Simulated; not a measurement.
# SiGeO4: one candidate of a structure search, part 2 of 3

The task: take a trial cell of SiGeO4 to zero force and stress.

DFT PBE, scalar-relativistic, plane waves, PAW. The steps go on from the part before.

### Step 3. Rough relaxation on the coarse mesh

Input file input.yaml:

```yaml
crystal:
  lattice:
    - [3.30380077, -3.30380077, 0.0]
    - [3.30380077, 3.30380077, 0.0]
    - [0.0, 0.0, 6.48021526]
  atoms:
    - { symbol: Si, position: [0.80324656, 0.19675344, 0.75] }
    - { symbol: Si, position: [0.19675344, 0.80324656, 0.25] }
    - { symbol: Ge, position: [0.30324656, 0.30324656, 0.5] }
    - { symbol: Ge, position: [0.69675344, 0.69675344, 0.0] }
    - { symbol: O, position: [0.26175761, 0.61038709, 0.43204159] }
    - { symbol: O, position: [0.73824239, 0.38961291, 0.93204159] }
    - { symbol: O, position: [0.38961291, 0.73824239, 0.06795841] }
    - { symbol: O, position: [0.11038709, 0.23824239, 0.68204159] }
    - { symbol: O, position: [0.61038709, 0.26175761, 0.56795841] }
    - { symbol: O, position: [0.23824239, 0.11038709, 0.31795841] }
    - { symbol: O, position: [0.76175761, 0.88961291, 0.81795841] }
    - { symbol: O, position: [0.88961291, 0.76175761, 0.18204159] }
basis:
  ecutwfc: 420
kpoints:
  mp_grid: { grid: [4, 4, 4] }
hamiltonian:
  xc: pbe
scf:
  occupations: { method: gaussian, width: 0.1 }
  lower_state_search: "off"
output:
  forces: true
  stress: true
  eigenvalues: true
relax:
  adjacent_minimum: "off"
  f_tol: 0.04
  max_steps: 70
  cell: { stress_tol: 0.4 }
```

Command:

```console
$ dft run input.yaml --threads 1 --pin off --max-ram 2560MiB --backend cpu --events-out ev --progress --plain --runs-dir out
```

Standard output:

```text
Warning: RAYON_NUM_THREADS=1 ignored (pool sized by the plan → 1); use --threads N
Engine: dft, x86_64-unknown-linux-gnu
Pseudopotentials: kind: paw
Pseudopotential: Si, paw, valence charge 4, recommended cutoff 420 eV (normal), Si.paw
Pseudopotential: Ge, paw, valence charge 14, recommended cutoff 420 eV (normal), Ge.paw
Pseudopotential: O, paw, valence charge 6, recommended cutoff 420 eV (normal), O.paw
Functional definition: PBE
  parameter kappa = 0.804
  parameter beta = 0.06672455060314922
  exchange = pbe_x(kappa = kappa, mu = beta*pi^2/3)
  correlation = pbe_c(beta = beta)
Crystal: 12 atoms, lattice volume = 141.464 Å³
Basis set: ecut = 420 eV, 2749 PW (Γ), exchange–correlation on 64×64×90 points (8 copies of the dense FFT grid, shifted against one another)
Bands: 54, of which v1, the nominal top of the filled ones, is band 42 counted from 1 (41 counted from 0)
Symmetry: 4 space group operations
Space group: C2221 (ITA 20), of the structure as read, at distance tolerance 5.2e-5 Å
k-points: 21 of 64 (time reversal used)
Non-local potential: Si, projectors of the file, l = 0: 2, l = 1: 2, l = 2: 2
Non-local potential: Ge, projectors of the file, l = 0: 2, l = 1: 2, l = 2: 3, l = 3: 1
Non-local potential: O, projectors of the file, l = 0: 2, l = 1: 2, l = 2: 1
PAW form: soft (Blöchl's): semilocal exchange-correlation on the pseudo side does not see the compensation charge
PAW one-centre angular grid: Si, 110 points (default); XC on 64 Gauss nodes
PAW one-centre angular grid: Ge, 590 points (default); XC on 64 Gauss nodes
PAW one-centre angular grid: O, 110 points (default); XC on 64 Gauss nodes
Initial density: superposition of atomic densities (neutral atoms: chi_scale 0, normalization atom), corrected by the library's trained network
Initial wavefunctions: pseudopotential atomic-orbital guess
Functional: x = pbe(κ = 0.804, μ = 0.2195149727645171), c = pbe(β = 0.06672455060314922)
SCF iter   1: F=—  HF=-14394.198900 eV  |F-HF|=—  |Δ(HF+E_count)|=         —  Δρ=2.22e-3  dr2=3.84e-3  ethr=1.77e-3  ⟨swp⟩=6.7  Hψ=5333  notcnv=0  defer=17
preconditioner: auto → Resta (q_TF=auto, 2.501 Å⁻¹)  ε∞=2.7  [insulator: Δε(μ)=6.499 eV  Ē_g=21.964 eV  σ=0.100 eV  W_gap=1.00  n_scr=36 (ndim 8)  ℏωp=28.6 eV  f_vac=0.229  D(μ)=0.00/eV (n_scr^D=0)  ε∞_Penn≈2.7]
SCF iter   2: F=—  HF=-14394.203209 eV  |F-HF|=—  |Δ(HF+E_count)|=   4.31e-3  Δρ=1.16e-3  dr2=1.01e-3  ethr=4.57e-6  ⟨swp⟩=2.0  Hψ=1901  notcnv=0  defer=29
SCF iter   3: F=—  HF=-14394.205051 eV  |F-HF|=—  |Δ(HF+E_count)|=   1.84e-3  Δρ=3.10e-4  dr2=1.06e-4  ethr=1.20e-6  ⟨swp⟩=2.1  Hψ=1572  notcnv=0  defer=29
SCF iter   4: F=—  HF=-14394.205186 eV  |F-HF|=—  |Δ(HF+E_count)|=   1.35e-4  Δρ=7.51e-5  dr2=7.20e-6  ethr=1.26e-7  ⟨swp⟩=2.0  Hψ=1896  notcnv=0  defer=29
SCF iter   5: F=—  HF=-14394.205325 eV  |F-HF|=—  |Δ(HF+E_count)|=   1.39e-4  Δρ=3.38e-5  dr2=1.02e-6  ethr=8.57e-9  ⟨swp⟩=2.0  Hψ=1686  notcnv=0  defer=29
SCF iter   6: F=-14394.205325 eV  HF=-14394.205325 eV  |F-HF|=4.95e-8  |Δ(HF+E_count)|=   5.30e-7  Δρ=8.56e-6  dr2=7.51e-8  ethr=1.19e-10  ⟨swp⟩=9.5  Hψ=5834  notcnv=0
SCF 1 converged in 6 iterations: F = -14394.205325 eV  dr2 = 7.51e-8
relax step   1: F+E_penalty+E_count = -14394.20532525 eV  Δ(F+E_penalty+E_count) = +0.000e0 eV  max|allowed force component| = 8.799e0 eV/Å  Δτ_max = 0.0000 Å  P = +92.132 GPa  Ω = 141.464 Å³  (6 SCF iters, dr2 threshold 1.00e-7 eV, accepted)
Crystal: 12 atoms, lattice volume = 162.767 Å³
Basis set: ecut = 420 eV, 3155 PW (Γ), exchange–correlation on 64×64×90 points (8 copies of the dense FFT grid, shifted against one another)
Initial density: handed on by an earlier stage of this run
Initial wavefunctions: those handed on with the density
SCF iter   1: F=—  HF=-14404.789829 eV  |F-HF|=—  |Δ(HF+E_count)|=         —  Δρ=4.33e-2  dr2=2.71e0  ethr=3.10e-3  ⟨swp⟩=7.0  Hψ=4092  notcnv=0  defer=8
preconditioner: auto → Resta (q_TF=auto, 2.443 Å⁻¹)  ε∞=2.7  [insulator: Δε(μ)=5.210 eV  Ē_g=20.277 eV  σ=0.100 eV  W_gap=1.00  n_scr=36 (ndim 8)  ℏωp=26.7 eV  f_vac=0.299  D(μ)=0.00/eV (n_scr^D=0)  ε∞_Penn≈2.7]
SCF iter   2: F=—  HF=-14403.910326 eV  |F-HF|=—  |Δ(HF+E_count)|=   8.80e-1  Δρ=1.09e-2  dr2=1.95e-1  ethr=3.10e-3  ⟨swp⟩=3.0  Hψ=2090  notcnv=0  defer=114
SCF iter   3: F=—  HF=-14403.854621 eV  |F-HF|=—  |Δ(HF+E_count)|=   5.57e-2  Δρ=4.98e-3  dr2=5.34e-2  ethr=2.32e-4  ⟨swp⟩=2.5  Hψ=1737  notcnv=0  defer=114
SCF iter   4: F=—  HF=-14403.839326 eV  |F-HF|=—  |Δ(HF+E_count)|=   1.53e-2  Δρ=9.86e-4  dr2=1.87e-3  ethr=6.36e-5  ⟨swp⟩=2.1  Hψ=1935  notcnv=0  defer=114
SCF iter   5: F=—  HF=-14403.838834 eV  |F-HF|=—  |Δ(HF+E_count)|=   4.92e-4  Δρ=5.05e-4  dr2=4.00e-4  ethr=2.22e-6  ⟨swp⟩=2.0  Hψ=1876  notcnv=0  defer=114
SCF iter   6: F=—  HF=-14403.838635 eV  |F-HF|=—  |Δ(HF+E_count)|=   1.99e-4  Δρ=1.50e-4  dr2=3.06e-5  ethr=4.76e-7  ⟨swp⟩=2.0  Hψ=1787  notcnv=0  defer=114
SCF iter   7: F=-14403.838680 eV  HF=-14403.838678 eV  |F-HF|=2.40e-6  |Δ(HF+E_count)|=   4.25e-5  Δρ=2.40e-5  dr2=9.90e-7  ethr=1.43e-9  ⟨swp⟩=11.8  Hψ=6957  notcnv=0
SCF 2 converged in 7 iterations: F = -14403.838680 eV  dr2 = 9.90e-7
relax step   2: F+E_penalty+E_count = -14403.83868007 eV  Δ(F+E_penalty+E_count) = -9.633e0 eV  max|allowed force component| = 3.047e0 eV/Å  Δτ_max = 0.0442 Å  P = +34.738 GPa  Ω = 162.767 Å³  energy of the carried Pulay correction = -8.427e-2 eV  (7 SCF iters, dr2 threshold 1.20e-6 eV, accepted)
Crystal: 12 atoms, lattice volume = 181.376 Å³
Basis set: ecut = 420 eV, 3579 PW (Γ), exchange–correlation on 64×64×90 points (8 copies of the dense FFT grid, shifted against one another)
iter 1 solved again at ethr=1.56e-3 eV; its pass at ethr=3.10e-3 eV (dr2=1.31e0 eV) is discarded
SCF iter   1: F=—  HF=-14406.621414 eV  |F-HF|=—  |Δ(HF+E_count)|=         —  Δρ=2.83e-2  dr2=1.30e0  ethr=1.56e-3  ⟨swp⟩=1.7  Hψ=5274  notcnv=0
preconditioner: auto → Resta (q_TF=auto, 2.400 Å⁻¹)  ε∞=2.7  [insulator: Δε(μ)=4.648 eV  Ē_g=19.579 eV  σ=0.100 eV  W_gap=1.00  n_scr=36 (ndim 8)  ℏωp=25.3 eV  f_vac=0.306  D(μ)=0.00/eV (n_scr^D=0)  ε∞_Penn≈2.7]
SCF iter   2: F=—  HF=-14406.202689 eV  |F-HF|=—  |Δ(HF+E_count)|=   4.19e-1  Δρ=7.90e-3  dr2=1.17e-1  ethr=1.55e-3  ⟨swp⟩=3.0  Hψ=2070  notcnv=0
SCF iter   3: F=—  HF=-14406.166968 eV  |F-HF|=—  |Δ(HF+E_count)|=   3.57e-2  Δρ=3.37e-3  dr2=2.98e-2  ethr=1.39e-4  ⟨swp⟩=2.3  Hψ=1768  notcnv=0
SCF iter   4: F=—  HF=-14406.157225 eV  |F-HF|=—  |Δ(HF+E_count)|=   9.74e-3  Δρ=5.83e-4  dr2=9.50e-4  ethr=3.55e-5  ⟨swp⟩=2.1  Hψ=1650  notcnv=0
SCF iter   5: F=—  HF=-14406.156238 eV  |F-HF|=—  |Δ(HF+E_count)|=   9.88e-4  Δρ=1.42e-4  dr2=2.93e-5  ethr=1.13e-6  ⟨swp⟩=3.0  Hψ=2449  notcnv=0
SCF iter   6: F=—  HF=-14406.156276 eV  |F-HF|=—  |Δ(HF+E_count)|=   3.79e-5  Δρ=1.06e-4  dr2=1.46e-5  ethr=3.49e-8  ⟨swp⟩=2.0  Hψ=1977  notcnv=0
SCF iter   7: F=-14406.156268 eV  HF=-14406.156267 eV  |F-HF|=5.95e-7  |Δ(HF+E_count)|=   8.44e-6  Δρ=1.88e-5  dr2=5.10e-7  ethr=1.43e-9  ⟨swp⟩=8.1  Hψ=6371  notcnv=0
SCF 3 converged in 7 iterations: F = -14406.156268 eV  dr2 = 5.10e-7
relax step   3: F+E_penalty+E_count = -14406.15626790 eV  Δ(F+E_penalty+E_count) = -2.318e0 eV  max|allowed force component| = 1.754e0 eV/Å  Δτ_max = 0.0199 Å  P = +5.872 GPa  Ω = 181.376 Å³  energy of the carried Pulay correction = -1.489e-1 eV  (7 SCF iters, dr2 threshold 1.20e-6 eV, accepted)
[... from here on, the SCF cycles and remarks between the steps are left out ...]
relax step   4: F+E_penalty+E_count = -14406.96607921 eV  Δ(F+E_penalty+E_count) = -8.098e-1 eV  max|allowed force component| = 4.167e-1 eV/Å  Δτ_max = 0.2000 Å  P = -0.232 GPa  Ω = 171.400 Å³  energy of the carried Pulay correction = -1.152e-1 eV  (8 SCF iters, dr2 threshold 1.20e-6 eV, accepted)
relax step   5: F+E_penalty+E_count = -14406.99953754 eV  Δ(F+E_penalty+E_count) = -3.346e-2 eV  max|allowed force component| = 2.559e-1 eV/Å  Δτ_max = 0.0327 Å  P = -0.809 GPa  Ω = 169.303 Å³  energy of the carried Pulay correction = -1.078e-1 eV  (6 SCF iters, dr2 threshold 1.20e-6 eV, accepted)
relax step   6: F+E_penalty+E_count = -14407.01345804 eV  Δ(F+E_penalty+E_count) = -1.392e-2 eV  max|allowed force component| = 1.376e-1 eV/Å  Δτ_max = 0.0241 Å  P = -0.345 GPa  Ω = 167.906 Å³  energy of the carried Pulay correction = -1.029e-1 eV  (5 SCF iters, dr2 threshold 1.20e-6 eV, accepted)
relax step   7: F+E_penalty+E_count = -14407.01867219 eV  Δ(F+E_penalty+E_count) = -5.214e-3 eV  max|allowed force component| = 4.719e-2 eV/Å  Δτ_max = 0.0078 Å  P = -0.127 GPa  Ω = 167.246 Å³  energy of the carried Pulay correction = -1.005e-1 eV  (5 SCF iters, dr2 threshold 1.20e-6 eV, accepted)
relax step   8: F+E_penalty+E_count = -14407.01991404 eV  Δ(F+E_penalty+E_count) = -1.242e-3 eV  max|allowed force component| = 1.276e-2 eV/Å  Δτ_max = 0.0045 Å  P = -0.005 GPa  Ω = 167.045 Å³  energy of the carried Pulay correction = -9.980e-2 eV  (5 SCF iters, dr2 threshold 1.39e-7 eV, accepted)
relax step   9: F+E_penalty+E_count = -14407.26706047 eV  Δ(F+E_penalty+E_count) = -2.471e-1 eV  max|allowed force component| = 1.371e-2 eV/Å  Δτ_max = 0.0000 Å  P = +2.098 GPa  Ω = 167.045 Å³  stress off target by 2.14e0 GPa  SCF on the basis re-selected at this cell (its energy is not comparable with the rows above)  (7 SCF iters)
relax step  10: F+E_penalty+E_count = -14407.30681419 eV  Δ(F+E_penalty+E_count) = -3.975e-2 eV  max|allowed force component| = 2.513e-2 eV/Å  Δτ_max = 0.0617 Å  P = +0.908 GPa  Ω = 174.207 Å³  energy of the carried Pulay correction = -3.051e-2 eV  (7 SCF iters, dr2 threshold 1.20e-6 eV, accepted)
relax step  11: F+E_penalty+E_count = -14407.28555486 eV  Δ(F+E_penalty+E_count) = +2.126e-2 eV  max|allowed force component| = 5.914e-2 eV/Å  Δτ_max = 0.0614 Å  P = -0.291 GPa  Ω = 181.884 Å³  energy of the carried Pulay correction = -7.598e-2 eV  (7 SCF iters, dr2 threshold 1.20e-6 eV, accepted)
relax step  12: F+E_penalty+E_count = -14407.28506175 eV  Δ(F+E_penalty+E_count) = +4.931e-4 eV  max|allowed force component| = 4.376e-2 eV/Å  Δτ_max = 0.0145 Å  P = -0.018 GPa  Ω = 182.338 Å³  energy of the carried Pulay correction = -7.937e-2 eV  (6 SCF iters, dr2 threshold 7.92e-7 eV, accepted)
relax step  13: F+E_penalty+E_count = -14407.28389260 eV  Δ(F+E_penalty+E_count) = +1.169e-3 eV  max|allowed force component| = 1.859e-2 eV/Å  Δτ_max = 0.0025 Å  P = +0.002 GPa  Ω = 182.536 Å³  energy of the carried Pulay correction = -8.081e-2 eV  (5 SCF iters, dr2 threshold 1.20e-7 eV, accepted)
iter 1 solved again at ethr=4.02e-7 eV; its pass at ethr=3.10e-3 eV (dr2=3.38e-4 eV) is discarded
SCF iter   1: F=—  HF=-14407.320193 eV  |F-HF|=—  |Δ(HF+E_count)|=         —  Δρ=1.38e-3  dr2=2.84e-4  ethr=4.02e-7  ⟨swp⟩=2.9  Hψ=8049  notcnv=0
preconditioner: auto → Resta (q_TF=auto, 2.397 Å⁻¹)  ε∞=2.7  [insulator: Δε(μ)=4.211 eV  Ē_g=19.375 eV  σ=0.100 eV  W_gap=1.00  n_scr=36 (ndim 8)  ℏωp=25.2 eV  f_vac=0.249  D(μ)=0.00/eV (n_scr^D=0)  ε∞_Penn≈2.7]
SCF iter   2: F=—  HF=-14407.352460 eV  |F-HF|=—  |Δ(HF+E_count)|=   3.23e-2  Δρ=6.70e-4  dr2=6.29e-5  ethr=3.39e-7  ⟨swp⟩=2.0  Hψ=2001  notcnv=0
SCF iter   3: F=—  HF=-14407.368677 eV  |F-HF|=—  |Δ(HF+E_count)|=   1.62e-2  Δρ=1.98e-4  dr2=5.09e-6  ethr=7.48e-8  ⟨swp⟩=2.0  Hψ=1794  notcnv=0
SCF iter   4: F=—  HF=-14407.370327 eV  |F-HF|=—  |Δ(HF+E_count)|=   1.65e-3  Δρ=1.09e-5  dr2=1.02e-7  ethr=6.07e-9  ⟨swp⟩=2.0  Hψ=1946  notcnv=0
SCF iter   5: F=—  HF=-14407.370327 eV  |F-HF|=—  |Δ(HF+E_count)|=   1.62e-7  Δρ=4.04e-6  dr2=2.17e-8  ethr=9.14e-12  ⟨swp⟩=8.6  Hψ=5352  notcnv=0
SCF iter   6: F=-14407.370327 eV  HF=-14407.370327 eV  |F-HF|=2.75e-8  |Δ(HF+E_count)|=   1.29e-7  Δρ=1.60e-6  dr2=4.85e-9  ethr=9.14e-12  ⟨swp⟩=4.3  Hψ=3748  notcnv=0
SCF 14 converged in 6 iterations: F = -14407.370327 eV  dr2 = 4.85e-9
relax step  14: F+E_penalty+E_count = -14407.37032682 eV  Δ(F+E_penalty+E_count) = -8.643e-2 eV  max|allowed force component| = 1.916e-2 eV/Å  Δτ_max = 0.0000 Å  P = +0.113 GPa  Ω = 182.536 Å³  stress off target by 1.78e-1 GPa  SCF on the basis re-selected at this cell (its energy is not comparable with the rows above)  (6 SCF iters)
basis re-selected at this cell: Δ(F+E_penalty+E_count) = -8.643e-2 eV, ΔP = +0.110 GPa vs the last step (what re-selecting the basis moved, of the pressure what is left beyond the Pulay correction that the steps carried, after the strain that the cell walked since its last selection, with what the two solves' SCF thresholds leave and, on support functions, any second-order correction that the steps lacked; it is no measure of the basis error at this ecutwfc). This SCF's stress stands 1.78e-1 GPa from its target on what of the cell is left free (relax.cell.stress_tol is 4.00e-1 GPa) and its largest allowed force component is 1.92e-2 eV/Å (relax.f_tol is 4.00e-2 eV/Å): within both
SCF converged after 6 iterations
Free energy (F): -14407.370327 eV
Harris-Foulkes:  -14407.370327 eV  (|F-HF|=2.75e-8)
Internal energy: -14407.370327 eV  (E = F + TS)
E sigma→0 (E₀):  -14407.370327 eV
Fermi energy:    3.836913 eV
--- Per-component energies (eV) ---
  E_band       = -736.962753
  E_kinetic    = 1723.739814
  E_local      = -10418.519608  (includes V_loc(G=0)·N_el)
  E_nonlocal   = 1284.442730
  E_hartree    = 4295.684525
  E_xc         = -849.343342
  E_vxc        = -973.335608  (∫ρ·V_xc dr)
  E_paw        = -6348.701300  (= ΣΔE_a)
  E_vpaw       = -944.679794  (= ΣTr[D̂ρ^β])
  E_aug_tail   = 0.020838  (compensation charges beyond the density's cutoff)
  E_ewald      = -4094.693984
  E_smearing   = -0.000000  (= −TS)
  E_closure    = -0.000000  (closes the sum)
  Σ components = -14407.370327   (vs F -14407.370327, Δ=0.00e0)
--- Forces (eV/Å), atoms counted from 1 ---
  atom   1  Si     0.00000000     0.01168026     0.00000000
  atom   2  Si     0.00000000    -0.01168026     0.00000000
  atom   3  Ge     0.01916300     0.00000000     0.00000000
  atom   4  Ge    -0.01916300     0.00000000     0.00000000
  atom   5  O     -0.00687390    -0.00512493     0.00488070
  atom   6  O      0.00687390     0.00512493     0.00488070
  atom   7  O      0.00687390    -0.00512493    -0.00488070
  atom   8  O     -0.00275756    -0.00161969     0.00473435
  atom   9  O     -0.00687390     0.00512493    -0.00488070
  atom  10  O     -0.00275756     0.00161969    -0.00473435
  atom  11  O      0.00275756    -0.00161969    -0.00473435
  atom  12  O      0.00275756     0.00161969     0.00473435
  max |Σ_I F_I| component: 0.00e0 eV/Å
--- Stress (GPa, compression-positive) ---
        0.087245       0.000000       0.000000
        0.000000       0.072611       0.000000
        0.000000       0.000000       0.178353
  P = ⅓ Tr σ = 0.1127 GPa (1.127 kbar)
--- Band table (eV; the first three rows and the last of 21) ---
  k-point 0: bands = ["-21.6634", "-21.6595", "-21.6579", "-21.6566", "-21.6453", "-21.6396", "-21.3979", "-21.3977", "-21.3961", "-21.3961", "-17.2344", "-16.3164", "-16.2682", "-15.1090", "-15.0043", "-14.9991", "-14.9900", "-14.9830", "-7.5256", "-5.7656", "-4.9168", "-3.5301", "-3.3576", "-3.3016", "-2.8727", "-2.6241", "-0.9540", "-0.8565", "-0.8262", "-0.2424", "0.0161", "0.2352", "0.3369", "0.4910", "0.5086", "0.5936", "0.6113", "1.0643", "1.1171", "1.2151", "1.2920", "1.7254", "5.9484", "8.1288", "10.0356", "10.3695", "10.4863", "10.5115", "11.3216", "11.3995", "12.2312", "12.4643", "12.6885", "12.8373"]
  k-point 1: bands = ["-21.6623", "-21.6593", "-21.6581", "-21.6575", "-21.6446", "-21.6406", "-21.3979", "-21.3977", "-21.3961", "-21.3961", "-17.1675", "-16.6716", "-15.8805", "-15.2142", "-15.0056", "-15.0012", "-14.9870", "-14.9827", "-7.3536", "-6.2361", "-4.4837", "-3.6331", "-3.3377", "-3.1854", "-2.9877", "-2.7211", "-0.8506", "-0.8016", "-0.7568", "-0.3051", "0.0741", "0.2505", "0.3156", "0.3958", "0.5297", "0.5502", "0.5629", "1.0567", "1.1324", "1.1599", "1.3154", "1.6558", "6.2694", "7.8170", "9.8874", "10.4801", "10.5569", "11.0417", "11.1339", "11.2924", "11.9429", "12.3334", "12.6789", "13.0375"]
  k-point 2: bands = ["-21.6598", "-21.6598", "-21.6587", "-21.6587", "-21.6427", "-21.6427", "-21.3978", "-21.3978", "-21.3961", "-21.3961", "-16.9733", "-16.9733", "-15.4965", "-15.4965", "-15.0045", "-15.0045", "-14.9838", "-14.9838", "-6.8833", "-6.8833", "-3.9534", "-3.9534", "-3.1987", "-3.1987", "-2.9548", "-2.9548", "-0.7342", "-0.7342", "-0.5552", "-0.5552", "0.2229", "0.2229", "0.3548", "0.3548", "0.4021", "0.4021", "0.7805", "0.7805", "1.1720", "1.1720", "1.4757", "1.4757", "7.0334", "7.0334", "10.2598", "10.2598", "10.6929", "10.6929", "11.3358", "11.3358", "12.2542", "12.2542", "12.7104", "12.7104"]
  k-point 20: bands = ["-21.6669", "-21.6669", "-21.6565", "-21.6565", "-21.6398", "-21.6398", "-21.3980", "-21.3980", "-21.3964", "-21.3964", "-16.2466", "-16.2466", "-16.2100", "-16.2100", "-15.1165", "-15.1165", "-15.0989", "-15.0989", "-5.8616", "-5.8616", "-4.9223", "-4.9223", "-2.6995", "-2.6995", "-2.6034", "-2.6034", "-0.8230", "-0.8230", "-0.7536", "-0.7536", "-0.2729", "-0.2729", "-0.1065", "-0.1065", "0.4756", "0.4756", "0.8619", "0.8619", "1.2402", "1.2402", "1.4659", "1.4659", "8.0722", "8.0722", "10.1124", "10.1124", "10.5953", "10.5953", "10.7945", "10.7945", "11.4682", "11.4682", "12.0641", "12.0641"]
--- Relaxed structure (12 steps of the walk, 12 accepted, 2 SCFs on fresh bases) ---
  F+E_penalty+E_count = -14407.37032682 eV   max|allowed force component| = 1.916e-2 eV/Å   (the final SCF, on the basis selected at the relaxed cell)
  cell:  # Å, volume = 182.5359 Å³
    - [3.5848760090193545, -3.5876768337894007, 0.0]
    - [3.5848760090193545, 3.5876768337894007, 0.0]
    - [0.0, 0.0, 7.0962797803405415]
  atoms:
    - { symbol: Si, position: [0.8102883557368152, 0.18971164426318476, 0.7499999999999999] }
    - { symbol: Si, position: [0.18971164426318476, 0.8102883557368152, 0.25] }
    - { symbol: Ge, position: [0.3098886844188417, 0.3098886844188417, 0.5] }
    - { symbol: Ge, position: [0.6901113155811581, 0.6901113155811581, -3.053400057556183e-19] }
    - { symbol: O, position: [0.26998476276566075, 0.6430708751461025, 0.43828541189060666] }
    - { symbol: O, position: [0.7300152372343394, 0.35692912485389755, 0.9382854118906065] }
    - { symbol: O, position: [0.35692912485389755, 0.7300152372343394, 0.06171458810939329] }
    - { symbol: O, position: [0.12230125404093156, 0.2356983506244969, 0.7009177529543349] }
    - { symbol: O, position: [0.6430708751461025, 0.26998476276566075, 0.5617145881093932] }
    - { symbol: O, position: [0.23569835062449693, 0.12230125404093153, 0.29908224704566483] }
    - { symbol: O, position: [0.7643016493755032, 0.8776987459590685, 0.799082247045665] }
    - { symbol: O, position: [0.8776987459590685, 0.7643016493755032, 0.2009177529543351] }
```

Run time: 4.1 min. Hardware: 1 thread of Intel Xeon at 2.70GHz, shared host; peak memory 0.51 GiB.

Step by step:

| step | energy from step 1 (eV/cell) | largest force component (eV/Å) | pressure (GPa) | volume (Å³) |
| --- | --- | --- | --- | --- |
| 1 | 0.0000 | 8.7994 | 92.13 | 141.46 |
| 2 | -9.6334 | 3.0472 | 34.74 | 162.77 |
| 3 | -11.9509 | 1.7539 | 5.87 | 181.38 |
| 4 | -12.7608 | 0.4167 | -0.23 | 171.40 |
| 5 | -12.7942 | 0.2559 | -0.81 | 169.30 |
| 6 | -12.8081 | 0.1376 | -0.35 | 167.91 |
| 7 | -12.8133 | 0.0472 | -0.13 | 167.25 |
| 8 | -12.8146 | 0.0128 | 0.00 | 167.04 |
| 9 | -13.0617 | 0.0137 | 2.10 | 167.04 |
| 10 | -13.1015 | 0.0251 | 0.91 | 174.21 |
| 11 | -13.0802 | 0.0591 | -0.29 | 181.88 |
| 12 | -13.0797 | 0.0438 | -0.02 | 182.34 |
| 13 | -13.0786 | 0.0186 | 0.00 | 182.54 |
| 14 | -13.1650 | 0.0192 | 0.11 | 182.54 |

Step 1 is the start. Steps 9, 14 each repeat the geometry before them on a plane-wave basis chosen anew, so the energy can jump there without any move. The walk judges its steps with a correction for the finite basis (Pulay term) that this column leaves out, so accepted steps can climb here and lower ones be refused.

Lengths and angles in the start's conventional setting:

|  | before | after | change |
| --- | --- | --- | --- |
| a (Å) | 6.608 | 7.175 | +8.6 % |
| b (Å) | 6.608 | 7.170 | +8.5 % |
| c (Å) | 6.480 | 7.096 | +9.5 % |
| volume (Å³/atom) | 11.79 | 15.21 | +29.0 % |
| shortest distance (Å) | 1.514 | 1.634 | +8.0 % |
| space group (0.01 Å) | C222_1 | C222_1 | same |

The run keeps the 4 symmetry operations of the start, so it could not have lowered the symmetry.

(Part 2 of 3 ends here.)
